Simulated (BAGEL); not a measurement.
# B2H2F4 ((F2B-mu-H)2): RI-MP2/cc-pVDZ (density fitting with qzvpp-jkfit)

Aim: the energy change on altering one bond length of B2H2F4 ((F2B-mu-H)2) at RI-MP2/cc-pVDZ (density fitting with qzvpp-jkfit), from 2 runs. 

Program for the calculation: BAGEL 1.2.2.

1 further run of the same task is left out (set aside as unsound or not needed). Runs told in other sessions of the task aren't counted.

## (1) Starting point

B2H2F4 has 8 atoms, charge 0, and is taken as a singlet. The coordinates come from a GFN1-xTB relaxation.

Bond lengths: B1–F2 1.333 Å, B1–F3 1.333 Å, B1–B5 1.833 Å, B5–F6 1.333 Å, B5–F7 1.333 Å, B1–H4 1.353 Å, B5–H8 1.354 Å. Some angles: F2–B1–F3 118.7°, F2–B1–B5 120.6°, F3–B1–B5 120.6°, B1–B5–F6 120.6°, B1–B5–F7 120.6°, F6–B5–F7 118.7°, F2–B1–H4 110.4°, F3–B1–H4 110.4°, H4–B1–B5 48.1°, B1–B5–H8 48.1°.

## (2) A single-point energy at RI-MP2/cc-pVDZ (density fitting with qzvpp-jkfit)

Input file calc.json:

```json
{ "bagel": [

{
  "title": "molecule",
  "basis": "cc-pvdz.json",
  "df_basis": "qzvpp-jkfit",
  "angstrom": "true",
  "geometry": [
    { "atom": "B", "xyz": [      -0.568270,      -0.155940,       0.702050 ] },
    { "atom": "F", "xyz": [      -1.297360,      -1.270580,       0.750940 ] },
    { "atom": "F", "xyz": [      -0.704480,       0.741470,       1.677910 ] },
    { "atom": "H", "xyz": [       0.738370,      -0.454110,       0.513320 ] },
    { "atom": "B", "xyz": [       0.568480,       0.156040,      -0.702050 ] },
    { "atom": "F", "xyz": [       0.704650,      -0.741350,      -1.677960 ] },
    { "atom": "F", "xyz": [       1.297430,       1.270510,      -0.751080 ] },
    { "atom": "H", "xyz": [      -0.738820,       0.453960,      -0.513130 ] }
  ]
},

{ "title": "hf" },

{ "title": "mp2", "ncore": 6 }

]}
```

The basis set cc-pVDZ is read from a file made from the Basis Set Exchange's data (not shown).

Run with:

```bash
BAGEL_NUM_THREADS=1 BAGEL calc.json > calc.out
```

What it wrote:

```text
* using 1 threads per process

  ===============================================================
  ===============================================================

  *** Geometry ***

  { "atom" : "B", "xyz" : [     -1.073875,     -0.294684,      1.326682 ] },
  { "atom" : "F", "xyz" : [     -2.451655,     -2.401048,      1.419071 ] },
  { "atom" : "F", "xyz" : [     -1.331274,      1.401175,      3.170790 ] },
  { "atom" : "H", "xyz" : [      1.395317,     -0.858144,      0.970034 ] },
  { "atom" : "B", "xyz" : [      1.074272,      0.294873,     -1.326682 ] },
  { "atom" : "F", "xyz" : [      1.331596,     -1.400948,     -3.170885 ] },
  { "atom" : "F", "xyz" : [      2.451787,      2.400916,     -1.419335 ] },
  { "atom" : "H", "xyz" : [     -1.396167,      0.857860,     -0.969675 ] },

  Number of auxiliary basis functions:      494

  Since a DF basis is specified, we compute 2- and 3-index integrals:
    o Being stored without compression. Storage requirement is 0.035 GB

  Number of basis functions:       94
  Number of electrons      :       48

    * METHOD: MOLECULE                             0.27

  *** RHF ***

  === Nuclear Repulsion ===
   224.5177269072

      * DIIS with orbital gradients will be used.

  === RHF iteration (cc-pvdz.json) ===
      0       -448.19247451          0.01672770           0.09
      1       -448.39208972          0.01147490           0.08
      2       -448.49997503          0.00103927           0.09
      3       -448.50107630          0.00010461           0.09
      4       -448.50108824          0.00002646           0.09
      5       -448.50108909          0.00000452           0.09
      6       -448.50108913          0.00000131           0.09
      7       -448.50108913          0.00000014           0.08
      8       -448.50108913          0.00000006           0.09
      9       -448.50108913          0.00000001           0.09
     10       -448.50108913          0.00000000           0.08
    * SCF iteration converged.

    * Permanent dipole moment:
           (   -0.000812,    -0.000431,     0.000343) a.u.

    * METHOD: HF                                   1.14

  *** RHF ***

  === Nuclear Repulsion ===
   224.5177269072

      * DIIS with orbital gradients will be used.

  === RHF iteration (cc-pvdz.json) ===
      0       -448.50108913          0.00000000           0.08
    * SCF iteration converged.

    * Permanent dipole moment:
           (   -0.000812,    -0.000430,     0.000343) a.u.

  === DF-MP2 calculation ===

    * freezing 6 orbitals
    * 3-index integral transformation done
    * assembly done

      MP2 correlation energy:   -0.9352759017      0.08

      MP2 total energy:       -449.4363650355

    * METHOD: MP2                                  0.27

  ===============================================================
```

It took 1.8 s on 1 thread of Arm Neoverse V1, shared host; peak memory 0.13 GiB.

## (3) The distorted shape

Input file input.json:

```json
{ "bagel": [

{
  "title": "molecule",
  "basis": "cc-pvdz.json",
  "df_basis": "qzvpp-jkfit",
  "angstrom": "true",
  "geometry": [
    { "atom": "B", "xyz": [      -1.443002,      -1.493292,       0.760885 ] },
    { "atom": "F", "xyz": [      -2.172092,      -2.607932,       0.809775 ] },
    { "atom": "F", "xyz": [      -1.579212,      -0.595882,       1.736745 ] },
    { "atom": "H", "xyz": [      -0.136362,      -1.791462,       0.572155 ] },
    { "atom": "B", "xyz": [      -0.306252,      -1.181312,      -0.643215 ] },
    { "atom": "F", "xyz": [      -0.170082,      -2.078702,      -1.619125 ] },
    { "atom": "F", "xyz": [       1.297430,       1.270510,      -0.751080 ] },
    { "atom": "H", "xyz": [      -1.613552,      -0.883392,      -0.454295 ] }
  ]
},

{ "title": "hf", "charge": 0 },

{ "title": "mp2", "charge": 0, "ncore": 6 }

]}
```

The basis set cc-pVDZ is read from a file made from the Basis Set Exchange's data (not shown).

Run with:

```bash
BAGEL_NUM_THREADS=1 BAGEL input.json > input.out
```

What it wrote:

```text
* using 1 threads per process

  ===============================================================
  ===============================================================

  *** Geometry ***

  { "atom" : "B", "xyz" : [     -2.726879,     -2.821913,      1.437864 ] },
  { "atom" : "F", "xyz" : [     -4.104659,     -4.928277,      1.530253 ] },
  { "atom" : "F", "xyz" : [     -2.984278,     -1.126054,      3.281972 ] },
  { "atom" : "H", "xyz" : [     -0.257687,     -3.385373,      1.081216 ] },
  { "atom" : "B", "xyz" : [     -0.578732,     -2.232356,     -1.215500 ] },
  { "atom" : "F", "xyz" : [     -0.321408,     -3.928177,     -3.059703 ] },
  { "atom" : "F", "xyz" : [      2.451787,      2.400916,     -1.419335 ] },
  { "atom" : "H", "xyz" : [     -3.049171,     -1.669369,     -0.858493 ] },

  Number of auxiliary basis functions:      494

  Since a DF basis is specified, we compute 2- and 3-index integrals:
    o Being stored without compression. Storage requirement is 0.035 GB

  Number of basis functions:       94
  Number of electrons      :       48

    * METHOD: MOLECULE                             0.26

  *** RHF ***

  === Nuclear Repulsion ===
   196.5451747835

      * DIIS with orbital gradients will be used.

  === RHF iteration (cc-pvdz.json) ===
      0       -447.72175090          0.01967308           0.09
      1       -447.16513671          0.02963092           0.09
      2       -448.15614956          0.00605953           0.09
      3       -448.19952372          0.00161079           0.09
      4       -448.20235549          0.00057367           0.09
      5       -448.20292217          0.00015550           0.08
      6       -448.20300592          0.00008767           0.09
      7       -448.20303514          0.00004633           0.09
      8       -448.20304434          0.00003150           0.09
      9       -448.20304884          0.00002076           0.09
     10       -448.20305210          0.00001252           0.09
     11       -448.20305309          0.00000672           0.09
     12       -448.20305326          0.00000355           0.09
     13       -448.20305330          0.00000133           0.09
     14       -448.20305330          0.00000069           0.09
     15       -448.20305330          0.00000037           0.09
     16       -448.20305330          0.00000021           0.09
     17       -448.20305330          0.00000016           0.09
     18       -448.20305330          0.00000012           0.09
     19       -448.20305330          0.00000008           0.09
     20       -448.20305330          0.00000004           0.09
     21       -448.20305330          0.00000002           0.09
     22       -448.20305330          0.00000001           0.09
    * SCF iteration converged.

    * Permanent dipole moment:
           (    1.667913,     2.299601,    -0.356199) a.u.

    * METHOD: HF                                   2.22

  *** RHF ***

  === Nuclear Repulsion ===
   196.5451747835

      * DIIS with orbital gradients will be used.

  === RHF iteration (cc-pvdz.json) ===
      0       -448.20305330          0.00000001           0.09
    * SCF iteration converged.

    * Permanent dipole moment:
           (    1.667912,     2.299599,    -0.356199) a.u.

  === DF-MP2 calculation ===

    * freezing 6 orbitals
    * 3-index integral transformation done
    * assembly done

      MP2 correlation energy:   -0.9740678890      0.09

      MP2 total energy:       -449.1771211915

    * METHOD: MP2                                  0.28

  ===============================================================
```

It took 2.9 s on 1 thread of Arm Neoverse V1, shared host; peak memory 0.13 GiB.

## (4) Outcome

At RI-MP2/cc-pVDZ (density fitting with qzvpp-jkfit), 6 core orbitals frozen:

| quantity | value |
| --- | --- |
| first shape: total energy | -449.43637 Eh |
| first shape: correlation energy (6 core orbitals frozen) | -935.3 mEh |
| distorted shape: total energy | -449.17712 Eh |
| distorted shape: correlation energy (6 core orbitals frozen) | -974.1 mEh |
| energy change with the B5–F7 bond stretched from 1.333 to 2.932 Å | 7.054 eV |

**Reading.** With the B5–F7 bond stretched from 1.333 to 2.932 Å the energy rises by 7.05 eV (163 kcal/mol). The first shape isn't relaxed at this level, so the change isn't measured from a minimum. A restricted reference can't describe the breaking bond well at this length.
